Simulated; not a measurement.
**Ba2Ge: from a guess to a relaxed structure**

Where does this trial cell of Ba2Ge go when cell and atoms are let free?

Method: DFT PBE, scalar-relativistic, plane waves, PAW.

### Step 1. The system as given

Symmetry: P6/mmm, No. 191, hexagonal system. The conventional cell has a = 4.077 Å, b = 4.077 Å, c = 10.182 Å, α = 90.00°, β = 90.00°, γ = 120.00°. Around Ba (site symmetry 6mm) lie 1 Ge at 2.95 Å. Around Ge (site symmetry 6/mmm) lie 2 Ba at 2.95 Å.

As a file:

```cif
data_structure
_symmetry_space_group_name_H-M 'P 1'
_symmetry_Int_Tables_number 1
_cell_length_a 4.0774
_cell_length_b 4.0774
_cell_length_c 10.1819
_cell_angle_alpha 90.000
_cell_angle_beta 90.000
_cell_angle_gamma 120.000
_cell_volume 146.60
loop_
_atom_site_label
_atom_site_type_symbol
_atom_site_fract_x
_atom_site_fract_y
_atom_site_fract_z
_atom_site_occupancy
Ba1 Ba 0.00000 0.00000 0.71034 1
Ba2 Ba 0.00000 0.00000 0.28966 1
Ge1 Ge 0.00000 0.00000 0.00000 1
```

Recipe of the guess: random cell by space group and Wyckoff sites (P6/mmm, No. 191). Lengths come from tabulated atomic sizes and are only a guess.

### Step 2. Probe: one point on a coarse mesh

Input file input.yaml:

```yaml
crystal:
  lattice:
    - [4.07744866, 0.0, 0.0]
    - [-2.03872433, 3.53117412, 0.0]
    - [0.0, 0.0, 10.18188122]
  atoms:
    - { symbol: Ba, position: [0.0, 0.0, 0.71033857] }
    - { symbol: Ba, position: [0.0, 0.0, 0.28966143] }
    - { symbol: Ge, position: [0.0, 0.0, 0.0] }
basis:
  ecutwfc: 420
kpoints:
  mp_grid: { grid: [6, 6, 2] }
hamiltonian:
  xc: pbe
scf:
  occupations: { method: gaussian, width: 0.1 }
  lower_state_search: "off"
output:
  forces: true
  stress: true
  eigenvalues: true
```

Command:

```bash
$ dft run input.yaml --threads 1 --pin off --max-ram 2048MiB --backend cpu --events-out ev --progress --plain --runs-dir out
```

Standard output, shortened:

```text
[...]
SCF converged after 8 iterations
Free energy (F): -16192.211584 eV
[...]
E sigma→0 (E₀):  -16192.190535 eV
Entropy (-TS):   -0.042098 eV (-14.033 meV/atom)
Fermi energy:    5.996498 eV
[...]
--- Forces (eV/Å), atoms counted from 1 ---
  atom   1  Ba     0.00000000    -0.00000000    -1.19232299
  atom   2  Ba     0.00000000    -0.00000000     1.19232299
  atom   3  Ge    -0.00000000     0.00000000     0.00000000
[...]
--- Stress (GPa, compression-positive) ---
        0.285774       0.000000       0.000000
        0.000000       0.285774       0.000000
        0.000000       0.000000       6.161789
  P = ⅓ Tr σ = 2.2444 GPa (22.444 kbar)
--- Band table (eV; the first three rows and the last of 14) ---
  k-point 0: bands = ["-22.5260", "-22.5117", "-18.3239", "-18.3239", "-18.1979", "-18.1979", "-18.1715", "-7.9513", "-7.6982", "-7.4033", "-7.4033", "-7.3874", "-7.3874", "-1.7359", "4.1171", "4.4844", "5.6020", "6.4267", "8.0154", "8.0154", "8.1926"]
[...]
```

It took 2.6 s on 1 thread of Arm Neoverse V2, shared host; peak memory 0.38 GiB.

Read-out: pressure 2.2 GPa, largest force 1.19 eV/Å, gap on this mesh none (metal). A cheap, loose relaxation comes first.

### Step 3. Rough relaxation on the coarse mesh

input.yaml: that of step 2 with these lines changed.

```diff
@@ -22 +22,6 @@
   eigenvalues: true
+relax:
+  adjacent_minimum: "off"
+  f_tol: 0.04
+  max_steps: 70
+  cell: { stress_tol: 0.4 }
```

Command:

```bash
$ dft run input.yaml --threads 1 --pin off --max-ram 2048MiB --backend cpu --events-out ev --progress --plain --runs-dir out
```

Standard output:

```text
Warning: RAYON_NUM_THREADS=1 ignored (pool sized by the plan → 1); use --threads N
Engine: dft, aarch64-unknown-linux-gnu
Pseudopotentials: kind: paw
Pseudopotential: Ba, paw, valence charge 10, recommended cutoff 420 eV (normal), Ba.paw
Pseudopotential: Ge, paw, valence charge 14, recommended cutoff 420 eV (normal), Ge.paw
Functional definition: PBE
  parameter kappa = 0.804
  parameter beta = 0.06672455060314922
  exchange = pbe_x(kappa = kappa, mu = beta*pi^2/3)
  correlation = pbe_c(beta = beta)
Crystal: 3 atoms, lattice volume = 146.601 Å³
Basis set: ecut = 420 eV, 2867 PW (Γ), exchange–correlation on 60×60×144 points (8 copies of the dense FFT grid, shifted against one another)
Bands: 21, of which v1, the nominal top of the filled ones, is band 17 counted from 1 (16 counted from 0)
Symmetry: 24 space group operations
Space group: P6/mmm (ITA 191), of the structure as read, at distance tolerance 5.3e-5 Å
k-points: 14 of 72
Non-local potential: Ba, projectors of the file, l = 0: 3, l = 1: 2, l = 2: 2, l = 3: 2
Non-local potential: Ge, projectors of the file, l = 0: 2, l = 1: 2, l = 2: 3, l = 3: 1
PAW form: soft (Blöchl's): semilocal exchange-correlation on the pseudo side does not see the compensation charge
PAW one-centre angular grid: Ba, 194 points (default); XC on 64 Gauss nodes
PAW one-centre angular grid: Ge, 590 points (default); XC on 64 Gauss nodes
Initial density: superposition of atomic densities (neutral atoms: chi_scale 0, normalization atom), corrected by the library's trained network
Initial wavefunctions: pseudopotential atomic-orbital guess
Functional: x = pbe(κ = 0.804, μ = 0.2195149727645171), c = pbe(β = 0.06672455060314922)
SCF iter   1: F=—  HF=-16192.254261 eV  |F-HF|=—  |Δ(HF+E_count)|=         —  Δρ=5.48e-3  dr2=4.96e-1  ethr=1.77e-3  ⟨swp⟩=7.0  Hψ=1582  notcnv=0
preconditioner: auto → Kerker (q_TF=auto, 2.139 Å⁻¹)  [metal: Δε(μ)=0.099 eV  Ē_g=3.123 eV  σ=0.100 eV  W_gap=0.47  n_scr=24 (ndim 8)  ℏωp=8.7 eV  f_vac=0.000  D(μ)=7.13/eV (n_scr^D=50)]
SCF iter   2: F=—  HF=-16192.219837 eV  |F-HF|=—  |Δ(HF+E_count)|=   3.44e-2  Δρ=2.94e-3  dr2=6.18e-2  ethr=1.46e-3  ⟨swp⟩=1.6  Hψ=418  notcnv=0
SCF iter   3: F=—  HF=-16192.212451 eV  |F-HF|=—  |Δ(HF+E_count)|=   7.39e-3  Δρ=1.04e-3  dr2=7.04e-3  ethr=1.82e-4  ⟨swp⟩=1.6  Hψ=306  notcnv=0
SCF iter   4: F=—  HF=-16192.211646 eV  |F-HF|=—  |Δ(HF+E_count)|=   8.05e-4  Δρ=4.89e-4  dr2=8.52e-4  ethr=2.07e-5  ⟨swp⟩=2.1  Hψ=464  notcnv=0
SCF iter   5: F=—  HF=-16192.211549 eV  |F-HF|=—  |Δ(HF+E_count)|=   9.66e-5  Δρ=2.46e-4  dr2=2.45e-4  ethr=2.51e-6  ⟨swp⟩=2.0  Hψ=489  notcnv=0
SCF iter   6: F=—  HF=-16192.211561 eV  |F-HF|=—  |Δ(HF+E_count)|=   1.16e-5  Δρ=6.94e-5  dr2=9.67e-6  ethr=7.19e-7  ⟨swp⟩=2.4  Hψ=464  notcnv=0
SCF iter   7: F=—  HF=-16192.211584 eV  |F-HF|=—  |Δ(HF+E_count)|=   2.37e-5  Δρ=1.35e-5  dr2=4.58e-7  ethr=2.84e-8  ⟨swp⟩=2.0  Hψ=343  notcnv=0
SCF iter   8: F=-16192.211584 eV  HF=-16192.211584 eV  |F-HF|=8.72e-9  |Δ(HF+E_count)|=   2.96e-7  Δρ=3.73e-6  dr2=5.06e-8  ethr=2.94e-10  ⟨swp⟩=6.7  Hψ=1465  notcnv=0
SCF 1 converged in 8 iterations: F = -16192.211584 eV  dr2 = 5.06e-8
relax step   1: F+E_penalty+E_count = -16192.21158448 eV  Δ(F+E_penalty+E_count) = +0.000e0 eV  max|allowed force component| = 1.192e0 eV/Å  Δτ_max = 0.0000 Å  P = +2.244 GPa  Ω = 146.601 Å³  (8 SCF iters, dr2 threshold 1.00e-7 eV, accepted)
Crystal: 3 atoms, lattice volume = 146.364 Å³
Basis set: ecut = 420 eV, 2853 PW (Γ), exchange–correlation on 60×60×144 points (8 copies of the dense FFT grid, shifted against one another)
Initial density: handed on by an earlier stage of this run
Initial wavefunctions: those handed on with the density
SCF iter   1: F=—  HF=-16192.866058 eV  |F-HF|=—  |Δ(HF+E_count)|=         —  Δρ=1.57e-2  dr2=4.60e0  ethr=3.10e-3  ⟨swp⟩=7.1  Hψ=1540  notcnv=0
preconditioner: auto → Kerker (q_TF=auto, 2.139 Å⁻¹)  [metal: Δε(μ)=0.091 eV  Ē_g=3.171 eV  σ=0.100 eV  W_gap=0.47  n_scr=24 (ndim 8)  ℏωp=8.7 eV  f_vac=0.000  D(μ)=4.41/eV (n_scr^D=36)]
SCF iter   2: F=—  HF=-16192.569672 eV  |F-HF|=—  |Δ(HF+E_count)|=   2.96e-1  Δρ=6.50e-3  dr2=9.27e-1  ethr=3.10e-3  ⟨swp⟩=2.2  Hψ=440  notcnv=0
SCF iter   3: F=—  HF=-16192.491332 eV  |F-HF|=—  |Δ(HF+E_count)|=   7.83e-2  Δρ=2.92e-3  dr2=7.53e-2  ethr=2.73e-3  ⟨swp⟩=1.8  Hψ=315  notcnv=0
SCF iter   4: F=—  HF=-16192.481607 eV  |F-HF|=—  |Δ(HF+E_count)|=   9.72e-3  Δρ=1.43e-3  dr2=8.89e-3  ethr=2.22e-4  ⟨swp⟩=2.1  Hψ=608  notcnv=0
SCF iter   5: F=—  HF=-16192.478262 eV  |F-HF|=—  |Δ(HF+E_count)|=   3.35e-3  Δρ=5.89e-4  dr2=2.63e-3  ethr=2.62e-5  ⟨swp⟩=2.0  Hψ=504  notcnv=0
SCF iter   6: F=—  HF=-16192.478203 eV  |F-HF|=—  |Δ(HF+E_count)|=   5.88e-5  Δρ=3.10e-4  dr2=4.05e-4  ethr=7.74e-6  ⟨swp⟩=1.7  Hψ=331  notcnv=0
SCF iter   7: F=—  HF=-16192.478150 eV  |F-HF|=—  |Δ(HF+E_count)|=   5.38e-5  Δρ=7.00e-5  dr2=2.43e-5  ethr=1.19e-6  ⟨swp⟩=2.0  Hψ=423  notcnv=0
SCF iter   8: F=—  HF=-16192.478167 eV  |F-HF|=—  |Δ(HF+E_count)|=   1.73e-5  Δρ=1.18e-5  dr2=7.33e-7  ethr=7.14e-8  ⟨swp⟩=2.0  Hψ=365  notcnv=0
SCF iter   9: F=-16192.478167 eV  HF=-16192.478167 eV  |F-HF|=2.36e-9  |Δ(HF+E_count)|=   2.70e-8  Δρ=2.63e-6  dr2=2.51e-8  ethr=8.82e-10  ⟨swp⟩=7.3  Hψ=1581  notcnv=0
SCF 2 converged in 9 iterations: F = -16192.478167 eV  dr2 = 2.51e-8
relax step   2: F+E_penalty+E_count = -16192.47816704 eV  Δ(F+E_penalty+E_count) = -2.666e-1 eV  max|allowed force component| = 4.098e-1 eV/Å  Δτ_max = 0.1946 Å  P = +0.922 GPa  Ω = 146.364 Å³  energy of the carried Pulay correction = +6.688e-6 eV  (9 SCF iters, dr2 threshold 3.00e-7 eV, accepted)
Crystal: 3 atoms, lattice volume = 147.022 Å³
iter 1 solved again at ethr=1.24e-3 eV; its pass at ethr=3.10e-3 eV (dr2=4.22e-1 eV) is discarded
SCF iter   1: F=—  HF=-16192.549781 eV  |F-HF|=—  |Δ(HF+E_count)|=         —  Δρ=5.40e-3  dr2=4.22e-1  ethr=1.24e-3  ⟨swp⟩=1.0  Hψ=1738  notcnv=0
preconditioner: auto → Kerker (q_TF=auto, 2.138 Å⁻¹)  [metal: Δε(μ)=0.022 eV  Ē_g=3.306 eV  σ=0.100 eV  W_gap=0.12  n_scr=24 (ndim 8)  ℏωp=8.7 eV  f_vac=0.000  D(μ)=5.71/eV (n_scr^D=50)]
SCF iter   2: F=—  HF=-16192.524891 eV  |F-HF|=—  |Δ(HF+E_count)|=   2.49e-2  Δρ=1.43e-3  dr2=3.63e-2  ethr=1.24e-3  ⟨swp⟩=1.1  Hψ=295  notcnv=0
SCF iter   3: F=—  HF=-16192.521703 eV  |F-HF|=—  |Δ(HF+E_count)|=   3.19e-3  Δρ=7.06e-4  dr2=8.48e-3  ethr=1.07e-4  ⟨swp⟩=1.1  Hψ=295  notcnv=0
SCF iter   4: F=—  HF=-16192.520818 eV  |F-HF|=—  |Δ(HF+E_count)|=   8.85e-4  Δρ=3.34e-4  dr2=6.66e-4  ethr=2.50e-5  ⟨swp⟩=2.1  Hψ=417  notcnv=0
SCF iter   5: F=—  HF=-16192.520636 eV  |F-HF|=—  |Δ(HF+E_count)|=   1.82e-4  Δρ=1.39e-4  dr2=5.55e-5  ethr=1.96e-6  ⟨swp⟩=2.0  Hψ=511  notcnv=0
SCF iter   6: F=—  HF=-16192.520649 eV  |F-HF|=—  |Δ(HF+E_count)|=   1.28e-5  Δρ=5.55e-5  dr2=6.10e-5  ethr=1.63e-7  ⟨swp⟩=2.2  Hψ=457  notcnv=0
SCF iter   7: F=—  HF=-16192.520644 eV  |F-HF|=—  |Δ(HF+E_count)|=   4.45e-6  Δρ=1.68e-5  dr2=2.62e-6  ethr=1.63e-7  ⟨swp⟩=1.4  Hψ=303  notcnv=0
SCF iter   8: F=-16192.520644 eV  HF=-16192.520644 eV  |F-HF|=1.39e-7  |Δ(HF+E_count)|=   1.08e-8  Δρ=4.47e-6  dr2=1.79e-7  ethr=8.82e-10  ⟨swp⟩=4.8  Hψ=1461  notcnv=0
SCF 3 converged in 8 iterations: F = -16192.520644 eV  dr2 = 1.79e-7
relax step   3: F+E_penalty+E_count = -16192.52064402 eV  Δ(F+E_penalty+E_count) = -4.248e-2 eV  max|allowed force component| = 2.828e-2 eV/Å  Δτ_max = 0.0591 Å  P = +0.299 GPa  Ω = 147.022 Å³  energy of the carried Pulay correction = -1.187e-5 eV  (8 SCF iters, dr2 threshold 3.00e-7 eV, accepted)
Crystal: 3 atoms, lattice volume = 148.554 Å³
iter 1 solved again at ethr=5.15e-5 eV; its pass at ethr=3.10e-3 eV (dr2=1.75e-2 eV) is discarded
SCF iter   1: F=—  HF=-16192.527690 eV  |F-HF|=—  |Δ(HF+E_count)|=         —  Δρ=9.87e-4  dr2=1.84e-2  ethr=5.15e-5  ⟨swp⟩=1.6  Hψ=1611  notcnv=0
preconditioner: auto → Kerker (q_TF=auto, 2.134 Å⁻¹)  [metal: Δε(μ)=0.055 eV  Ē_g=3.313 eV  σ=0.100 eV  W_gap=0.28  n_scr=24 (ndim 8)  ℏωp=8.6 eV  f_vac=0.000  D(μ)=2.52/eV (n_scr^D=4)]
SCF iter   2: F=—  HF=-16192.526507 eV  |F-HF|=—  |Δ(HF+E_count)|=   1.18e-3  Δρ=6.29e-4  dr2=6.24e-3  ethr=5.15e-5  ⟨swp⟩=1.0  Hψ=294  notcnv=0
SCF iter   3: F=—  HF=-16192.525775 eV  |F-HF|=—  |Δ(HF+E_count)|=   7.32e-4  Δρ=2.19e-4  dr2=4.95e-4  ethr=1.84e-5  ⟨swp⟩=1.6  Hψ=307  notcnv=0
SCF iter   4: F=—  HF=-16192.525705 eV  |F-HF|=—  |Δ(HF+E_count)|=   6.97e-5  Δρ=1.21e-4  dr2=4.62e-5  ethr=1.46e-6  ⟨swp⟩=2.1  Hψ=501  notcnv=0
SCF iter   5: F=—  HF=-16192.525711 eV  |F-HF|=—  |Δ(HF+E_count)|=   5.54e-6  Δρ=5.29e-5  dr2=1.74e-5  ethr=1.36e-7  ⟨swp⟩=2.0  Hψ=501  notcnv=0
SCF iter   6: F=—  HF=-16192.525710 eV  |F-HF|=—  |Δ(HF+E_count)|=   2.30e-7  Δρ=1.06e-5  dr2=3.62e-7  ethr=5.11e-8  ⟨swp⟩=2.0  Hψ=347  notcnv=0
SCF iter   7: F=-16192.525711 eV  HF=-16192.525711 eV  |F-HF|=4.15e-9  |Δ(HF+E_count)|=   9.53e-8  Δρ=2.87e-6  dr2=2.59e-8  ethr=8.82e-10  ⟨swp⟩=5.9  Hψ=1447  notcnv=0
SCF 4 converged in 7 iterations: F = -16192.525711 eV  dr2 = 2.59e-8
relax step   4: F+E_penalty+E_count = -16192.52571057 eV  Δ(F+E_penalty+E_count) = -5.067e-3 eV  max|allowed force component| = 2.960e-2 eV/Å  Δτ_max = 0.0038 Å  P = +0.054 GPa  Ω = 148.554 Å³  energy of the carried Pulay correction = -5.480e-5 eV  (7 SCF iters, dr2 threshold 3.00e-7 eV, accepted)
Initial wavefunctions: pseudopotential atomic-orbital guess (no wavefunctions were taken with the density)
iter 1 solved again at ethr=4.16e-7 eV; its pass at ethr=3.10e-3 eV (dr2=1.42e-4 eV) is discarded
SCF iter   1: F=—  HF=-16192.524784 eV  |F-HF|=—  |Δ(HF+E_count)|=         —  Δρ=2.02e-4  dr2=1.40e-6  ethr=4.16e-7  ⟨swp⟩=3.2  Hψ=2403  notcnv=0
preconditioner: auto → Kerker (q_TF=auto, 2.134 Å⁻¹)  [metal: Δε(μ)=0.087 eV  Ē_g=3.271 eV  σ=0.100 eV  W_gap=0.39  n_scr=24 (ndim 8)  ℏωp=8.6 eV  f_vac=0.000  D(μ)=2.87/eV (n_scr^D=12)]
SCF iter   2: F=—  HF=-16192.525523 eV  |F-HF|=—  |Δ(HF+E_count)|=   7.39e-4  Δρ=1.02e-4  dr2=3.42e-7  ethr=4.13e-9  ⟨swp⟩=2.2  Hψ=522  notcnv=0
SCF iter   3: F=—  HF=-16192.525766 eV  |F-HF|=—  |Δ(HF+E_count)|=   2.43e-4  Δρ=7.72e-6  dr2=1.31e-8  ethr=1.01e-9  ⟨swp⟩=2.0  Hψ=335  notcnv=0
SCF iter   4: F=—  HF=-16192.525768 eV  |F-HF|=—  |Δ(HF+E_count)|=   1.32e-6  Δρ=8.28e-7  dr2=6.39e-9  ethr=5.65e-12  ⟨swp⟩=5.5  Hψ=1239  notcnv=0
SCF iter   5: F=-16192.525768 eV  HF=-16192.525768 eV  |F-HF|=7.57e-10  |Δ(HF+E_count)|=  3.37e-10  Δρ=5.64e-7  dr2=1.65e-9  ethr=5.65e-12  ⟨swp⟩=2.9  Hψ=1059  notcnv=0
SCF 5 converged in 5 iterations: F = -16192.525768 eV  dr2 = 1.65e-9
relax step   5: F+E_penalty+E_count = -16192.52576772 eV  Δ(F+E_penalty+E_count) = -5.714e-5 eV  max|allowed force component| = 2.963e-2 eV/Å  Δτ_max = 0.0000 Å  P = +0.054 GPa  Ω = 148.554 Å³  stress off target by 1.14e-1 GPa  SCF on the basis re-selected at this cell (its energy is not comparable with the rows above)  (5 SCF iters)
basis re-selected at this cell: Δ(F+E_penalty+E_count) = -5.714e-5 eV, ΔP = +0.000 GPa vs the last step (what re-selecting the basis moved, of the pressure what is left beyond the Pulay correction that the steps carried, after the strain that the cell walked since its last selection, with what the two solves' SCF thresholds leave and, on support functions, any second-order correction that the steps lacked; it is no measure of the basis error at this ecutwfc). This SCF's stress stands 1.14e-1 GPa from its target on what of the cell is left free (relax.cell.stress_tol is 4.00e-1 GPa) and its largest allowed force component is 2.96e-2 eV/Å (relax.f_tol is 4.00e-2 eV/Å): within both
SCF converged after 5 iterations
Free energy (F): -16192.525768 eV
Harris-Foulkes:  -16192.525768 eV  (|F-HF|=7.57e-10)
Internal energy: -16192.511401 eV  (E = F + TS)
E sigma→0 (E₀):  -16192.518584 eV
Entropy (-TS):   -0.014367 eV (-4.789 meV/atom)
Fermi energy:    5.852394 eV
--- Per-component energies (eV) ---
  E_band       = -344.180732
  E_kinetic    = 442.958295
  E_local      = -3759.523328  (includes V_loc(G=0)·N_el)
  E_nonlocal   = 528.820537
  E_hartree    = 1575.397514
  E_xc         = -407.773626
  E_vxc        = -330.502321  (∫ρ·V_xc dr)
  E_paw        = -12467.384809  (= ΣΔE_a)
  E_vpaw       = -376.729571  (= ΣTr[D̂ρ^β])
  E_aug_tail   = 0.000289  (compensation charges beyond the density's cutoff)
  E_ewald      = -2105.006274
  E_smearing   = -0.014367  (= −TS)
  E_closure    = 0.000000  (closes the sum)
  Σ components = -16192.525768   (vs F -16192.525768, Δ=0.00e0)
--- Forces (eV/Å), atoms counted from 1 ---
  atom   1  Ba     0.00000000     0.00000000     0.02963343
  atom   2  Ba     0.00000000     0.00000000    -0.02963343
  atom   3  Ge    -0.00000000     0.00000000     0.00000000
  max |Σ_I F_I| component: 3.29e-32 eV/Å
--- Stress (GPa, compression-positive) ---
        0.024334      -0.000000       0.000000
        0.000000       0.024334       0.000000
        0.000000       0.000000       0.114020
  P = ⅓ Tr σ = 0.0542 GPa (0.542 kbar)
--- Band table (eV; the first three rows and the last of 14) ---
  k-point 0: bands = ["-22.8175", "-22.7722", "-18.6327", "-18.6327", "-18.4837", "-18.4837", "-18.4433", "-8.2590", "-7.7567", "-7.6857", "-7.6857", "-7.6395", "-7.6395", "-1.9420", "3.8474", "4.2861", "5.4635", "6.6356", "7.9188", "7.9188", "8.1388"]
  k-point 1: bands = ["-22.8170", "-22.7727", "-18.6327", "-18.6327", "-18.4837", "-18.4837", "-18.4432", "-8.2384", "-7.7843", "-7.6853", "-7.6853", "-7.6399", "-7.6399", "-1.8975", "3.4011", "4.8389", "5.0951", "6.9211", "7.9269", "7.9269", "8.2299"]
  k-point 2: bands = ["-22.7971", "-22.7523", "-18.6327", "-18.6319", "-18.4841", "-18.4838", "-18.4428", "-8.2223", "-7.8973", "-7.8431", "-7.7323", "-7.7285", "-7.6847", "-1.7649", "4.3611", "4.6735", "5.8521", "6.2386", "7.0802", "7.4227", "7.6386"]
  k-point 13: bands = ["-22.7243", "-22.6819", "-18.6309", "-18.6309", "-18.4847", "-18.4847", "-18.4412", "-8.2408", "-8.2408", "-8.1759", "-8.1759", "-8.0748", "-7.6493", "-0.9342", "5.0624", "5.0624", "5.5043", "6.1083", "6.1083", "7.1952", "7.1952"]
--- Relaxed structure (4 steps of the walk, 4 accepted, 1 SCFs on fresh bases) ---
  F+E_penalty+E_count = -16192.52576772 eV   max|allowed force component| = 2.963e-2 eV/Å   (the final SCF, on the basis selected at the relaxed cell)
  cell:  # Å, volume = 148.5542 Å³
    - [4.0877305761820635, -6.205439202911016e-36, 0.0]
    - [-2.0438652880910317, 3.540078522800068, 0.0]
    - [0.0, 0.0, 10.265728961736173]
  atoms:
    - { symbol: Ba, position: [-8.818586907926957e-47, -1.7637173815853915e-46, 0.6857980255729627] }
    - { symbol: Ba, position: [-8.818586907926957e-47, -1.7637173815853915e-46, 0.3142019744270373] }
    - { symbol: Ge, position: [1.7637173815853915e-46, 3.527434763170783e-46, 0.0] }
```

It took 14 s on 1 thread of Arm Neoverse V2, shared host; peak memory 0.4 GiB.

Step by step:

| step | energy from step 1 (eV/cell) | largest force component (eV/Å) | pressure (GPa) | volume (Å³) |
| --- | --- | --- | --- | --- |
| 1 | 0.0000 | 1.1923 | 2.24 | 146.60 |
| 2 | -0.2666 | 0.4098 | 0.92 | 146.36 |
| 3 | -0.3091 | 0.0283 | 0.30 | 147.02 |
| 4 | -0.3141 | 0.0296 | 0.05 | 148.55 |
| 5 | -0.3142 | 0.0296 | 0.05 | 148.55 |

Step 1 is the start. Step 5 repeats the geometry before it on a plane-wave basis chosen anew for that cell, so its energy need not be comparable with the rows above.

|  | before | after | change |
| --- | --- | --- | --- |
| a (Å) | 4.077 | 4.088 | +0.3 % |
| b (Å) | 4.077 | 4.088 | +0.3 % |
| c (Å) | 10.182 | 10.266 | +0.8 % |
| volume (Å³/atom) | 48.87 | 49.52 | +1.3 % |
| shortest distance (Å) | 2.949 | 3.226 | +9.4 % |
| space group (0.01 Å) | P6/mmm | P6/mmm | same |

Forces and stress were held to the start's 24 operations: a distortion of lower symmetry was not tested.

(Part 1 of 2 ends here.)
